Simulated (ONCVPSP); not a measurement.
# An ONCV potential for copper, from input to tests

Task: generate the file, and judge it by its errors in other configurations, its logarithmic derivatives, its ghosts and its cutoff.

Program: ONCVPSP 4.0.1.1 (patched build). Reference atom: LDA (Perdew-Wang 92), scalar-relativistic, spherical and spin-unpolarised. All values are calculated.

## Step 1: Starting point

The settings as typed:

```
element                 : copper (Cu, Z = 29)
type                    : optimised norm-conserving Vanderbilt (ONCV)
frozen core             : [Ne]
valence charge          : 19
reference configuration : 3s2 3p6 3d10 4s1
partial waves           : 3s+4s: rc 1.25 bohr, ncon 3, nbas 6, qcut 10.8 1/bohr, 2 projectors; 3p: rc 0.75 bohr, ncon 4, nbas 9, qcut 11.2 1/bohr, 1 projector; 3d: rc 1.40 bohr, ncon 4, nbas 9, qcut 11.6 1/bohr, 1 projector
local potential         : polynomial inside 0.70 bohr (lpopt 3, dvloc0 -1 Ha)
core correction         : not asked for
```

The nodes and maxima of the atom's own shells, from an earlier all-electron run, set the scale for the radii.

All-electron outer shells of the reference configuration (LDA (PZ), scalar-relativistic, ld1.x):

| shell | level (eV) | outermost node (bohr) | outermost maximum (bohr) |
| --- | --- | --- | --- |
| 2p | -916.44 | – | 0.16 |
| 3s | -114.15 | 0.29 | 0.61 |
| 3p | -72.03 | 0.26 | 0.62 |
| 3d | -5.32 | – | 0.60 |
| 4s | -4.87 | 0.89 | 2.24 |
| 4p | -0.79 | 0.98 | 3.52 |

## Step 2: Generation

File Cu.dat:

```
# ATOM AND REFERENCE CONFIGURATION
# atsym  z   nc   nv     iexc    psfile
  Cu 29.00    3    4  -001012      upf
#
#   n    l    f
    1    0    2.00
    2    0    2.00
    2    1    6.00
    3    0    2.00
    3    1    6.00
    3    2   10.00
    4    0    1.00
#
# PSEUDOPOTENTIAL AND OPTIMIZATION
# lmax
    2
#
#   l,   rc,      ep,       ncon, nbas, qcut
    0    1.25    0.00    3    6   10.80
    1    0.75    0.00    4    9   11.20
    2    1.40    0.00    4    9   11.60
#
# LOCAL POTENTIAL
# lloc, lpopt,  rc(5),   dvloc0
    4    3    0.70   -1.00
#
# VANDERBILT-KLEINMAN-BYLANDER PROJECTORs
# l, nproj, debl
    0    2    2.00
    1    1    2.50
    2    1    2.50
#
# MODEL CORE CHARGE
# icmod, fcfact, rcfact
    0    0.00    0.00
#
# LOG DERIVATIVE ANALYSIS
# epsh1, epsh2, depsh
   -6.00    5.00    0.04
#
# OUTPUT GRID
# rlmax, drl
    6.00    0.01
#
# TEST CONFIGURATIONS
# ncnf
    4
# nvcnf
#   n    l    f
    4
    3    0    2.00
    3    1    6.00
    3    2   10.00
    4    0    0.00
#
    4
    3    0    2.00
    3    1    6.00
    3    2    9.00
    4    0    0.00
#
    4
    3    0    2.00
    3    1    6.00
    3    2    8.00
    4    0    0.00
#
    4
    3    0    2.00
    3    1    6.00
    3    2    9.00
    4    0    1.00
#
```

Run with:

```sh
$ oncvpsp.x < Cu.dat > Cu.out
```

The output, Cu.out (without the consistency checks and plot data):

```text
ONCVPSP  (Optimized Norm-Conservinng Vanderbilt PSeudopotential)
scalar-relativistic version 4.0.1.1, modified

#   n    l    f        energy (Ha)
    1    0    2.00    -3.2461996E+02
    2    0    2.00    -3.8968717E+01
    2    1    6.00    -3.3678021E+01
    3    0    2.00    -4.1949477E+00
    3    1    6.00    -2.6471307E+00
    3    2   10.00    -1.9566612E-01
    4    0    1.00    -1.7853985E-01

Reference configufation results
  iterations    39
  all-electron total energy (Ha)   -1.65226354D+03

Begin loop to  construct optimized pseudo wave functions
and semi-local pseudopoentials for all angular momenta

Calculating optimized projector #   1

 for l=   0

    Fraction of norm inside rc  0.958398
    Optimizing pswf for qcut=  10.81 a_B^-1,  ecut=  58.45 Ha
    Residual kinetic energy error=  6.69D-07 Ha

    Energy error per electron        Cutoff
         Ha          eV             Ha
         0.01000     0.27211       25.31
         0.00100     0.02721       37.16
         0.00010     0.00272       45.40
         0.00001     0.00027       51.61

Calculating optimized projector #   2

 for l=   0

    Fraction of norm inside rc  0.036845
    Optimizing pswf for qcut=  10.81 a_B^-1,  ecut=  58.45 Ha
    Residual kinetic energy error=  1.46D-07 Ha

    Energy error per electron        Cutoff
         Ha          eV             Ha
         0.01000     0.27211        8.98
         0.00100     0.02721       28.50
         0.00010     0.00272       39.79
         0.00001     0.00027       47.60

Calculating optimized projector #   1

 for l=   1

    Fraction of norm inside rc  0.560362
    Optimizing pswf for qcut=  11.19 a_B^-1,  ecut=  62.58 Ha
    Residual kinetic energy error=  7.46D-04 Ha

    Energy error per electron        Cutoff
         Ha          eV             Ha
         0.01000     0.27211       33.75
         0.00100     0.02721       45.57
         0.00010     0.00272      399.68
         0.00001     0.00027      494.69

Calculating optimized projector #   1

 for l=   2

    Fraction of norm inside rc  0.783976
    Optimizing pswf for qcut=  11.59 a_B^-1,  ecut=  67.19 Ha
    Residual kinetic energy error=  1.21D-05 Ha

    Energy error per electron        Cutoff
         Ha          eV             Ha
         0.01000     0.27211       44.97
         0.00100     0.02721       52.76
         0.00010     0.00272       59.21
         0.00001     0.00027      102.72

Construct Vanderbilt / Kleinmman-Bylander projectors

B matrix Hermiticity error, ll=   0
   1   2    4.2434E-04

  Orthonormal projector coefficients  1.6926E+01  2.9844E+00

Pseudoatom total energy -191.802923

Diagnostic tests using Vanderbilt-Kleinman-Bylander pseudopotentials
  1 or more projectors used as specified by nproj input data

   l    rcore       rmatch      e in        delta e   norm test  slope test

   0   1.2513936   1.2893886  -4.1949477   0.0000055   1.0002367   1.0002154
   0   1.2513936   1.2893886  -0.1785398   0.0000060   1.0000520   1.0000335

   1   0.7526024   0.7754530  -2.6471307  -0.0001069   0.9999948   1.0000718

   2   1.4020244   1.4445929  -0.1956661  -0.0000023   0.9999991   1.0000072

 Testing for bound ghosts
   n   l    E NL Schr. Eq   E Basis Diag.   E Cutoff

   1   0       -4.194942       -4.194912     82.10
   2   0       -0.178534       -0.011746     82.10

   2   1       -2.647238       -2.637933    532.93

   3   2       -0.195668       -0.191577    175.34

 Testing for highly-localized positive-energy ghosts
       l    <radius>/rc     E Basis Diag.   E Cutoff

Test configuration 0

   n   l     f        eae           eps        diff
   1   0  2.0000 -324.61996195
   2   0  2.0000  -38.96871653
   2   1  6.0000  -33.67802090
   3   0  2.0000   -4.19494765   -4.19494215    5.50D-06
   3   1  6.0000   -2.64713068   -2.64723758   -1.07D-04
   3   2 10.0000   -0.19566612   -0.19566843   -2.31D-06
   4   0  1.0000   -0.17853985   -0.17853383    6.02D-06

    Total energies and differences
      AE_ref= -1.65226354D+03  AE_tst= -1.65226354D+03  dif=  0.00D+00
      PS_ref= -1.91802923D+02  PS_tst= -1.91802923D+02  dif= -1.71D-13
      PSP excitation error=  1.71D-13

Test configuration 1

   n   l     f        eae           eps        diff
   1   0  2.0000 -324.93950587
   2   0  2.0000  -39.27851046
   2   1  6.0000  -33.98869132
   3   0  2.0000   -4.51415194   -4.51343231    7.20D-04
   3   1  6.0000   -2.96742625   -2.96670237    7.24D-04
   3   2 10.0000   -0.51474213   -0.51484387   -1.02D-04

    Total energies and differences
      AE_ref= -1.65226354D+03  AE_tst= -1.65195377D+03  dif=  3.10D-01
      PS_ref= -1.91802923D+02  PS_tst= -1.91493336D+02  dif=  3.10D-01
      PSP excitation error=  1.75D-04

Test configuration 2

   n   l     f        eae           eps        diff
   1   0  2.0000 -325.56606652
   2   0  2.0000  -39.91728589
   2   1  6.0000  -34.62600406
   3   0  2.0000   -5.13741963   -5.14007347   -2.65D-03
   3   1  6.0000   -3.58579148   -3.58821565   -2.42D-03
   3   2  9.0000   -1.10195248   -1.10278491   -8.32D-04

    Total energies and differences
      AE_ref= -1.65226354D+03  AE_tst= -1.65115671D+03  dif=  1.11D+00
      PS_ref= -1.91802923D+02  PS_tst= -1.90695653D+02  dif=  1.11D+00
      PSP excitation error= -4.41D-04

Test configuration 3

psatom: WARNING lschvkbb convergence error n,l,iter=   3   2   3
ea(ii),et,emin,emax -1.956684E-01 -2.152353E-01 -2.152353E-01 -2.152353E-01
run_config: WARNING for fully non-local PS atom, stg. 1
 WARNING no output for configuration 4

Test configuration 4

   n   l     f        eae           eps        diff
   1   0  2.0000 -325.16106617
   2   0  2.0000  -39.52375954
   2   1  6.0000  -34.23148671
   3   0  2.0000   -4.73655869   -4.73858257   -2.02D-03
   3   1  6.0000   -3.18461242   -3.18675483   -2.14D-03
   3   2  9.0000   -0.70584087   -0.70582900    1.19D-05
   4   0  1.0000   -0.51184258   -0.51218637   -3.44D-04

    Total energies and differences
      AE_ref= -1.65226354D+03  AE_tst= -1.65182606D+03  dif=  4.37D-01
      PS_ref= -1.91802923D+02  PS_tst= -1.91365381D+02  dif=  4.38D-01
      PSP excitation error= -6.24D-05
```

Wall time 3.2 s (1 thread of Neoverse-N1, shared host).

All-electron and pseudo partial waves u(r) = r·R(r), from the program's wave files:

```csv
r (bohr),3p AE,3p PS
0.070,-0.4827,0.0419
0.140,-0.6405,0.1630
0.210,-0.3348,0.3438
0.280,0.1368,0.5564
0.350,0.5779,0.7740
0.420,0.9086,0.9672
0.490,1.1164,1.1125
0.560,1.2190,1.2037
0.630,1.2416,1.2358
0.700,1.2093,1.2090
0.770,1.1425,1.1425
0.840,1.0562,1.0562
0.910,0.9611,0.9611
0.980,0.8642,0.8642
1.050,0.7700,0.7700
1.120,0.6812,0.6812
1.190,0.5992,0.5993
1.260,0.5248,0.5248
1.330,0.4579,0.4579
1.400,0.3983,0.3983
1.470,0.3456,0.3456
1.540,0.2993,0.2993
1.610,0.2587,0.2587
1.680,0.2233,0.2233
1.750,0.1924,0.1924
1.820,0.1657,0.1657
```

## Step 3: Transferability, from the output's test configurations

1 test gave no usable energy difference (3s2 3p6 3d8 4s0).

Excitation and ionisation energies from 3s2 3p6 3d10 4s1, with the error of the potential.

| valence configuration | charge | ΔE all-electron (eV) | error AE − PS (meV) |
| --- | --- | --- | --- |
| 3s2 3p6 3d10 4s0 | +1 | 8.429 | +4.8 |
| 3s2 3p6 3d9 4s0 | +2 | 30.118 | -12 |
| 3s2 3p6 3d9 4s1 | +1 | 11.904 | -1.7 |

## Step 4: Does it scatter like the atom?

Taken from the files of the generation run. The phase is arctan(r·R′/R) of the radial function R, unwrapped, with energies in Ha. A pole is an energy at which the radial function vanishes at the test radius. The pseudo phase is shifted by a multiple of π to meet the all-electron one at the reference energy. Levels narrower than the energy grid can be missing from the poles. The last column is the largest difference on the grid between −0.5 and +0.5 Ha.

```tsv
channel	radius (bohr)	reference (Ha)	poles AE	poles PS	window around the reference with phases within 0.05 rad (Ha)	largest difference near zero (rad)
s	1.27	-0.18	-3.65	-3.65	the whole range	0.000
p	0.76	-2.65	none	4.78	the whole range	0.003
d	1.42	-0.20	0.41	0.43	below 1.6	0.008
```

Phases (rad) along the scan:

```csv
E (Ha),d AE,d PS,s AE,s PS
-5.96,1.321,1.321,1.022,1.022
-5.40,1.305,1.306,0.757,0.757
-4.84,1.286,1.287,-0.215,-0.215
-4.28,1.263,1.264,-1.260,-1.260
-3.72,1.233,1.235,-1.552,-1.552
-3.16,1.193,1.195,-1.678,-1.678
-2.60,1.135,1.139,-1.760,-1.760
-2.04,1.041,1.046,-1.827,-1.827
-1.48,0.854,0.864,-1.895,-1.895
-0.92,0.323,0.339,-1.971,-1.971
-0.36,-0.895,-0.894,-2.068,-2.068
0.20,-1.466,-1.462,-2.202,-2.202
0.76,-1.698,-1.683,-2.404,-2.405
1.32,-1.867,-1.832,-2.722,-2.722
1.88,-2.066,-1.985,-3.171,-3.173
2.44,-2.392,-2.195,-3.630,-3.633
3.00,-3.002,-2.546,-3.962,-3.965
3.56,-3.713,-3.121,-4.171,-4.175
4.12,-4.121,-3.709,-4.306,-4.309
4.68,-4.326,-4.067,-4.398,-4.402
```

## Step 5: Plane-wave cutoff and ghosts

Read off the output, the cutoffs (Ha) at which the residual kinetic energy of the hardest occupied pseudo-wave falls to 1 and 0.1 mHa per electron: 53 Ha and 400 Ha.

The program's own ghost test: no bound ghost flagged; no localised positive-energy state flagged.

Cutoff (Ha) at which the first wave of each channel reaches a given error (Ha per electron):

```csv
error,s,p,d
1.0e-02,25.3,33.7,45.0
3.2e-03,32.1,38.3,49.2
1.0e-03,37.2,45.6,52.8
3.2e-04,41.5,156.1,56.3
1.0e-04,45.4,399.7,59.2
3.2e-05,48.6,461.1,63.0
1.0e-05,51.6,494.7,102.7
```

## Step 6: Results

| quantity | value |
| --- | --- |
| cutoffs for 1 and 0.1 mHa per electron, occupied waves | 53 Ha and 400 Ha |
| bound ghosts | none found |
| GHOST(+) flags | none at low energy |
| largest test error (AE − PS) | -12 meV, for 3s2 3p6 3d9 4s0 (1 test unsolved) |
| largest phase difference near zero energy, channels read | 0.008 rad |

In words: By total energies transferability is good where solved: the largest error is 12 meV on 30.1 eV, for 3s2 3p6 3d9 4s0. Of the tests 1 gave no usable energy difference, which is a warning in itself. By its cutoff, 53 Ha for the looser tolerance, it is hard. The tighter tolerance needs 400 Ha, and converged work needs a cutoff nearer that. At the looser tolerance the 3d wave is the slowest; 3p needs 46 Ha. It is free of bound ghosts as far as tested. Near zero energy the phases of the channels with partial waves agree within 0.008 rad.
